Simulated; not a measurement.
# Sn3C (ordered alloy on diamond lattice): maximally localised Wannier functions

Aim: build maximally localised Wannier functions for Sn3C (ordered alloy on diamond lattice) from several sets of trial orbitals, and check spreads and centres, and how well the models interpolate the bands. The runs, in order: PBE, anion s p, 4×4×4; PBE, anion s p, 8×8×8; PBE, all s p, disentangled, 6×6×6; r2SCAN, all s p, disentangled, 6×6×6 (level, trial orbitals, Wannier mesh).

Program: an electronic-structure code. Level of theory: plane waves, PAW. These are calculated values, not measurements.

2 further runs of the same task are left out: 2 that didn't finish. Runs told in other sessions of the task aren't counted.

### Step 1. Starting point

Symmetry: R3m, No. 160, trigonal system. Conventional cell: a = 3.978 Å, b = 3.978 Å, c = 21.678 Å, α = 90.00°, β = 90.00°, γ = 120.00°. Around C (site symmetry 3m) lie 4 Sn at 2.20 to 2.37 Å. Sn (site symmetry 3m) is surrounded by 4 Sn at 2.76 to 2.90 Å. Sn (site symmetry 3m) has 3 C at 2.37 Å in its first shell of neighbours. Around Sn (site symmetry 3m) lie 1 C at 2.20 Å.

As a file:

```xyz
4
Lattice="1.9889 1.1483 7.2262 -1.9889 1.1483 7.2262 0.0000 -2.2966 7.2262" Properties=species:S:1:pos:R:3 pbc="T T T"
C     1.9889    1.1483    7.2127
Sn    0.0000    0.0000   10.6965
Sn    0.0000    0.0000    7.7929
Sn    0.0000    0.0000   19.4614
```

Cell and atoms come from an earlier r2SCAN relaxation. No run includes spin-orbit coupling, which matters for Sn.

### Step 2. PBE, anion s p, 4×4×4

input.yaml reads:

```yaml
crystal:
  lattice:
    - [1.9889269004, 1.1483074813, 7.226163143]
    - [-1.9889269004, 1.1483074813, 7.226163143]
    - [0.0, -2.2966149628, 7.2261631429]
  atoms:
    - { symbol: C, position: [0.9993786089, -0.0006213911, -0.0006213911] }
    - { symbol: Sn, position: [0.4934145479, 0.4934145479, 0.4934145479] }
    - { symbol: Sn, position: [0.3594778857, 0.3594778857, 0.3594778857] }
    - { symbol: Sn, position: [0.8977289575, 0.8977289575, 0.8977289575] }
kpoints:
  mp_grid: { grid: [6, 6, 6] }
  band_path:
    path:
      - [[0.0, 0.0, 0.0], [-0.5, -0.5, -0.5], [-0.5, -0.1835015303839, -0.8164984696161]]
      - [[-0.1835015303839, 0.1835015303839, -0.5], [-1.672291905589e-16, -6.121070117683e-17, -0.5], [0.0, 0.0, 0.0], [-2.273511131427e-16, 0.3417507651919, -0.3417507651919]]
      - [[-0.3417507651919, 5.681335164806e-17, -0.6582492348081], [-0.5, 3.104281473539e-17, -0.5], [0.0, 0.0, 0.0]]
    npoints: 10
hamiltonian:
  xc: pbe
scf:
  occupations: { method: fermi_dirac, width: 0.02 }
  n_extra_bands: 6
output:
  forces: false
  stress: false
  eigenvalues: true
  wannier:
    kmesh: [4, 4, 4]
    projections: [{ species: C, l: s, shell: 2 }, { species: C, l: p, shell: 2 }]
    minimise: true
    write_hr: true
    conv_tol: 1.0e-08
    max_iter: 3000
```

The run is started by

```bash
> dft run input.yaml --threads 4 --pin off --max-ram 3686MiB --backend cpu --events-out ev --progress --plain --runs-dir out
```

The log of the run:

```text
Warning: RAYON_NUM_THREADS=4 ignored (pool sized by the plan → 4); use --threads N
basis.fft_grid_basis auto: the FFT boxes are laid along the combinations [[1, 0, -1], [0, 1, -1], [0, 0, 1]] of the cell's own vectors, 3.978, 3.978 and 7.582 Å long. The dense box has 27×27×54 points. Along the cell's own vectors, as sized, it would have 54×54×54, 4.00 times as many. Of the 6 symmetry operations that the crystal satisfies within crystal.symmetry.tolerance (time reversal apart; of a slab, those that keep its plane) the dense box along the cell's own vectors carries 6, and the one as laid loses 4 of those. basis.fft_grid_basis: typed keeps the cell's own vectors: state it where this run's energies or levels are differenced outside the engine with another run's, or held beside a run that keeps those vectors.
scf.n_extra_bands = 6 over 23 filled bands (N_el = 46.0): the run solves 29 bands
Engine: dft, aarch64-unknown-linux-gnu
Pseudopotentials: kind: paw
Pseudopotential: C, paw, valence charge 4, recommended cutoff 420 eV (normal), C.paw
Pseudopotential: Sn, paw, valence charge 14, recommended cutoff 420 eV (normal), Sn.paw
Functional definition: PBE
  parameter kappa = 0.804
  parameter beta = 0.06672455060314922
  exchange = pbe_x(kappa = kappa, mu = beta*pi^2/3)
  correlation = pbe_c(beta = beta)
Crystal: 4 atoms, lattice volume = 99.023 Å³
Basis set: ecut = 420 eV, 1981 PW (Γ), FFT grids on a1−a3, a2−a3, a3
Bands: 29, of which v1, the nominal top of the filled ones, is band 23 counted from 1 (22 counted from 0)
Symmetry: 6 space group operations
Space group: R3m (ITA 160), of the structure as read, at distance tolerance 4.6e-5 Å
k-points: 32 of 216 (time reversal used)
Non-local potential: C, projectors of the file, l = 0: 2, l = 1: 2, l = 2: 1
Non-local potential: Sn, projectors of the file, l = 0: 2, l = 1: 2, l = 2: 2, l = 3: 2
PAW form: soft (Blöchl's): semilocal exchange-correlation on the pseudo side does not see the compensation charge
PAW one-centre angular grid: C, 110 points (default); XC on 64 Gauss nodes
PAW one-centre angular grid: Sn, 590 points (default); XC on 64 Gauss nodes
Initial density: superposition of atomic densities (neutral atoms: chi_scale 0, normalization atom), corrected by the library's trained network
Initial wavefunctions: pseudopotential atomic-orbital guess
Functional: x = pbe(κ = 0.804, μ = 0.2195149727645171), c = pbe(β = 0.06672455060314922)
SCF iter   1: F=—  HF=-18320.451421 eV  |F-HF|=—  |Δ(HF+E_count)|=         —  Δρ=2.97e-3  dr2=2.06e-2  ethr=1.77e-3  ⟨swp⟩=7.1  Hψ=4477  notcnv=0
preconditioner: auto → LDOS  [insulator: Δε(μ)=0.051 eV  Ē_g=18.931 eV  σ=0.020 eV  W_gap=0.54  n_scr=28 (ndim 8)  ℏωp=25.3 eV  f_vac=0.012  D(μ)=1.39/eV (n_scr^D=2)  ε∞_Penn≈2.8  β→1.0]
SCF iter   2: F=—  HF=-18320.447809 eV  |F-HF|=—  |Δ(HF+E_count)|=   3.61e-3  Δρ=1.65e-3  dr2=4.42e-3  ethr=4.48e-5  ⟨swp⟩=3.0  Hψ=2230  notcnv=0  defer=34
SCF iter   3: F=—  HF=-18320.446687 eV  |F-HF|=—  |Δ(HF+E_count)|=   1.12e-3  Δρ=5.89e-4  dr2=1.01e-3  ethr=9.60e-6  ⟨swp⟩=2.4  Hψ=1823  notcnv=0  defer=34
SCF iter   4: F=—  HF=-18320.446452 eV  |F-HF|=—  |Δ(HF+E_count)|=   2.35e-4  Δρ=1.05e-4  dr2=1.51e-5  ethr=2.19e-6  ⟨swp⟩=2.0  Hψ=1678  notcnv=0  defer=34
SCF iter   5: F=—  HF=-18320.446457 eV  |F-HF|=—  |Δ(HF+E_count)|=   4.73e-6  Δρ=3.34e-5  dr2=1.79e-6  ethr=3.29e-8  ⟨swp⟩=2.0  Hψ=1631  notcnv=0  defer=34
SCF iter   6: F=—  HF=-18320.446458 eV  |F-HF|=—  |Δ(HF+E_count)|=   1.48e-6  Δρ=1.03e-5  dr2=1.47e-7  ethr=3.90e-9  ⟨swp⟩=2.0  Hψ=1409  notcnv=0  defer=34
SCF iter   7: F=-18320.446458 eV  HF=-18320.446458 eV  |F-HF|=2.95e-9  |Δ(HF+E_count)|=   7.50e-8  Δρ=2.42e-6  dr2=6.15e-9  ethr=2.17e-10  ⟨swp⟩=7.6  Hψ=3126  notcnv=0
SCF 1 converged in 7 iterations: F = -18320.446458 eV  dr2 = 6.15e-9
NSCF: frozen V_eff on 73 k-points
NSCF: frozen V_eff on 16 k-points
the Wannier pass solved 16 of the 64 points of its mesh, and has the states at the others by symmetry: states obtained by the crystal's operations at points that were solved too leave a residual of 2.76e-13 eV (read by the count's bands and the next), within 1.11e-5 eV
SCF converged after 7 iterations
Free energy (F): -18320.446458 eV
Harris-Foulkes:  -18320.446458 eV  (|F-HF|=2.95e-9)
Internal energy: -18320.445287 eV  (E = F + TS)
E sigma→0 (E₀):  -18320.445873 eV
Entropy (-TS):   -0.001171 eV (-0.293 meV/atom)
Fermi energy:    9.496616 eV
--- Per-component energies (eV) ---
  E_band       = -305.008464
  E_kinetic    = 643.990410
  E_local      = -3153.149186  (includes V_loc(G=0)·N_el)
  E_nonlocal   = -68.449780
  E_hartree    = 1847.977045
  E_xc         = -1192.818179
  E_vxc        = -344.300077  (∫ρ·V_xc dr)
  E_paw        = -12512.104126  (= ΣΔE_a)
  E_vpaw       = -1079.050181  (= ΣTr[D̂ρ^β])
  E_aug_tail   = 0.000003  (compensation charges beyond the density's cutoff)
  E_ewald      = -3885.891474
  E_smearing   = -0.001171  (= −TS)
  E_closure    = 0.000000  (closes the sum)
  Σ components = -18320.446458   (vs F -18320.446458, Δ=0.00e0)
--- Band table (eV; the first three rows and the last of 32) ---
  k-point 0: bands = ["-12.7165", "-12.6250", "-12.6250", "-12.5802", "-12.5802", "-12.4771", "-12.4771", "-12.2994", "-12.2957", "-12.2957", "-12.0059", "-11.9912", "-11.9912", "-11.8570", "-11.8570", "-3.2806", "-0.7757", "1.9532", "7.2617", "7.3644", "7.3644", "8.1110", "10.8114", "10.9173", "10.9173", "12.7621", "12.7621", "13.4253", "13.7705"]
  k-point 1: bands = ["-12.7105", "-12.6306", "-12.6271", "-12.5814", "-12.5709", "-12.4687", "-12.4467", "-12.3043", "-12.2778", "-12.2733", "-12.0128", "-12.0044", "-11.9920", "-11.8991", "-11.8602", "-3.0056", "-0.4631", "2.1338", "5.3762", "7.0219", "7.7361", "8.1191", "9.3350", "10.0288", "11.2082", "12.0260", "12.9682", "13.4714", "14.5518"]
  k-point 2: bands = ["-12.6991", "-12.6418", "-12.6314", "-12.5842", "-12.5519", "-12.4518", "-12.3673", "-12.3131", "-12.2314", "-12.2196", "-12.0429", "-12.0402", "-12.0145", "-11.9763", "-11.8664", "-2.2755", "0.3663", "2.1191", "4.1591", "5.5728", "6.4681", "6.9073", "9.0209", "9.9389", "10.8511", "11.9052", "12.9021", "14.0571", "14.1768"]
  k-point 31: bands = ["-12.7131", "-12.6327", "-12.6327", "-12.5790", "-12.5790", "-12.4681", "-12.4681", "-12.3086", "-12.2962", "-12.2962", "-11.9996", "-11.9908", "-11.9908", "-11.8595", "-11.8595", "-3.1503", "-1.3413", "4.0191", "4.4619", "7.3925", "7.3925", "8.4403", "10.6378", "10.6378", "11.7627", "13.2240", "13.2340", "13.2340", "13.9234"]
Wannier search: line search 1 of at most 3000: gauge-dependent spread (as the search counts it) 2.6960807 Å², largest recent change 3.3e-1 Å² and fall left 1.7e-2 Å² against conv_tol 1.0e-8 Å², 0 stops escaped
```

Run time: 4.5 s. Hardware: 4 threads of Arm Neoverse V2, shared host; peak memory 0.39 GiB.

wannier.win, as written (k points left out):

```
! dft wannier90 interface
! projections by site (counted from 0) and shell: 0 2S, 0 2P
! states of the run's bands (counted from 1): 16-16, combinations of 17-22
! their least projectability: 0.4680
num_bands = 4
num_wann  = 4
num_iter  = 2000
conv_tol = 1e-8
conv_window = 5
guiding_centres = true
write_hr = true

begin unit_cell_cart
Ang
  1.988926900419259  1.1483074812173335  7.22616314298863
  -1.988926900419259  1.1483074812173335  7.22616314298863
  0.0  -2.2966149628493095  7.226163142922739
end unit_cell_cart

begin atoms_frac
C  0.9993786089  -0.0006213911  -0.0006213911
Sn  0.4934145479  0.4934145479  0.4934145479
Sn  0.3594778857  0.3594778857  0.3594778857
Sn  0.8977289575  0.8977289575  0.8977289575
end atoms_frac

mp_grid = 4 4 4
```

wannier.win names the bands that the functions span: 16, combinations of 17-22 (counted from 1; 23 are filled by count, though the bands overlap). Combinations are drawn from entangled bands, so such a model needn't follow any one band.

The head of wannier.spreads.toml:

```toml
omega_i_ang2 = 14.4384254473091
omega_d_ang2 = 0.07969510559364897
omega_od_ang2 = 1.0210984718647735
omega_total_ang2 = 15.539219024767522
least_projectability = 0.46798248291430544
b_vectors_match_mmn = true
n_iter = 25
converged = true
rejected_fitted_steps = 1
```

The functions (centres in Å, on-site energies from the highest level of the last filled band):

```
n      x      y      z  spread (Å²)  on-site (eV)  nearest atoms  distance (Å)
1  1.249  0.721  7.336        3.433        -7.900             C1          0.86
2  1.989  1.148  6.460        5.240        -7.897             C1          0.75
3  2.729  0.721  7.336        3.433        -7.900             C1          0.86
4  1.989  2.002  7.336        3.433        -7.900             C1          0.86
```

The largest hoppings ⟨m, 0|H|n, R⟩, one of each Hermitian pair (signs follow the phases of the functions):

```
m  n       R  distance (Å)  t (eV)
2  4   0 0 0          1.22   1.738
1  2   0 0 0          1.22   1.738
2  3   0 0 0          1.22   1.738
1  4   0 0 0          1.48  -1.598
3  4   0 0 0          1.48  -1.598
1  3   0 0 0          1.48  -1.598
3  1  1 -1 0          2.50  -1.172
4  3  0 1 -1          2.50  -1.172
4  1  1 0 -1          2.50  -1.172
4  4  0 1 -1          3.98   0.300
1  1  1 -1 0          3.98   0.300
4  4  1 0 -1          3.98   0.300
1  1  1 0 -1          3.98   0.300
3  3  1 -1 0          3.98   0.300
```

Interpolated bands at the corners of the path, eV from the highest level of the last filled band:

```
point      e1     e2     e3     e4
    Γ  -14.17  -6.54  -3.52  -3.52
    T  -14.04  -6.99  -3.49  -3.49
  H_2  -12.35  -9.08  -6.23  -5.30
  H_0  -12.35  -9.08  -6.23  -5.30
    L  -12.59  -9.10  -5.65  -4.65
    Γ  -14.17  -6.54  -3.52  -3.52
  S_0  -12.34  -9.09  -6.31  -5.26
  S_2  -12.34  -9.09  -6.31  -5.26
    F  -12.59  -8.95  -5.22  -4.74
    Γ  -14.17  -6.54  -3.52  -3.52
```

Along the path each interpolated band stays within 0.05, 2.39, 0.89, 0.45 eV of the nearest computed level, from the lowest band up.

Misses of an eV or more mean that the model does not follow those bands.

### Step 3. PBE, anion s p, 8×8×8

input.yaml: that of step 2 with these lines changed.

```diff
@@ -28,3 +28,3 @@
   wannier:
-    kmesh: [4, 4, 4]
+    kmesh: [8, 8, 8]
     projections: [{ species: C, l: s, shell: 2 }, { species: C, l: p, shell: 2 }]
```

The run is started by

```bash
> dft run input.yaml --threads 4 --pin off --max-ram 3686MiB --backend cpu --events-out ev --progress --plain --runs-dir out
```

The log of the run (excerpt; [...] marks lines left out):

```text
Warning: RAYON_NUM_THREADS=4 ignored (pool sized by the plan → 4); use --threads N
[...]
scf.n_extra_bands = 6 over 23 filled bands (N_el = 46.0): the run solves 29 bands
[...]
[... 4 set-up lines as earlier in the session ...]
[...]
Crystal: 4 atoms, lattice volume = 99.023 Å³
Basis set: ecut = 420 eV, 1981 PW (Γ), FFT grids on a1−a3, a2−a3, a3
[...]
WARN: eigensolver did not converge in 6 slots of this pass, the one above among them; of largest residual over every band (k=62): 1 band(s) unlocked (lowest unlocked band 28, counted from 0; max residual 9.09e-5 eV among the unlocked bands, 9.09e-5 eV over every band); of lowest unlocked [...]
the Wannier pass solved 67 of the 512 points of its mesh, and has the states at the others by symmetry: states obtained by the crystal's operations at points that were solved too leave a residual of 3.42e-13 eV (read by the count's bands and the next), within 5.56e-6 eV
SCF converged after 7 iterations
Free energy (F): -18320.446458 eV
[...]
E sigma→0 (E₀):  -18320.445873 eV
Entropy (-TS):   -0.001171 eV (-0.293 meV/atom)
Fermi energy:    9.496616 eV
[...]
--- Band table (eV; the first three rows and the last of 32) ---
[...]
Wannier search: line search 1 of at most 3000: gauge-dependent spread (as the search counts it) 2.9769939 Å², largest recent change 7.6e-1 Å² and fall left 1.5e-2 Å² against conv_tol 1.0e-8 Å², 0 stops escaped
```

Run time: 7.8 s. Hardware: 4 threads of Arm Neoverse V2, shared host; peak memory 0.73 GiB.

The eigensolver's warning concerns residuals under 0.0001 eV, too small to move the results.

wannier.win names the bands that the functions span: 16, combinations of 17-22 (counted from 1; 23 are filled by count, though the bands overlap). Combinations are drawn from entangled bands, so such a model needn't follow any one band.

The head of wannier.spreads.toml:

```toml
omega_i_ang2 = 23.57472479330761
omega_d_ang2 = 0.12305363031278359
omega_od_ang2 = 0.9566143987587716
omega_total_ang2 = 24.654392822379165
least_projectability = 0.46368571081073784
b_vectors_match_mmn = true
n_iter = 21
converged = true
rejected_fitted_steps = 1
```

The functions (centres in Å, on-site energies from the highest level of the last filled band):

```
n      x      y      z  spread (Å²)  on-site (eV)  nearest atoms  distance (Å)
1  1.244  0.718  7.283        5.357        -7.929             C1          0.86
2  1.989  1.148  6.366        8.582        -7.688             C1          0.85
3  2.734  0.718  7.283        5.357        -7.929             C1          0.86
4  1.989  2.009  7.283        5.357        -7.929             C1          0.86
```

Along the path each interpolated band stays within 0.02, 2.39, 0.76, 0.45 eV of the nearest computed level, from the lowest band up.

Misses of an eV or more mean that the model does not follow those bands.

(Continued in part 2 of 3.)
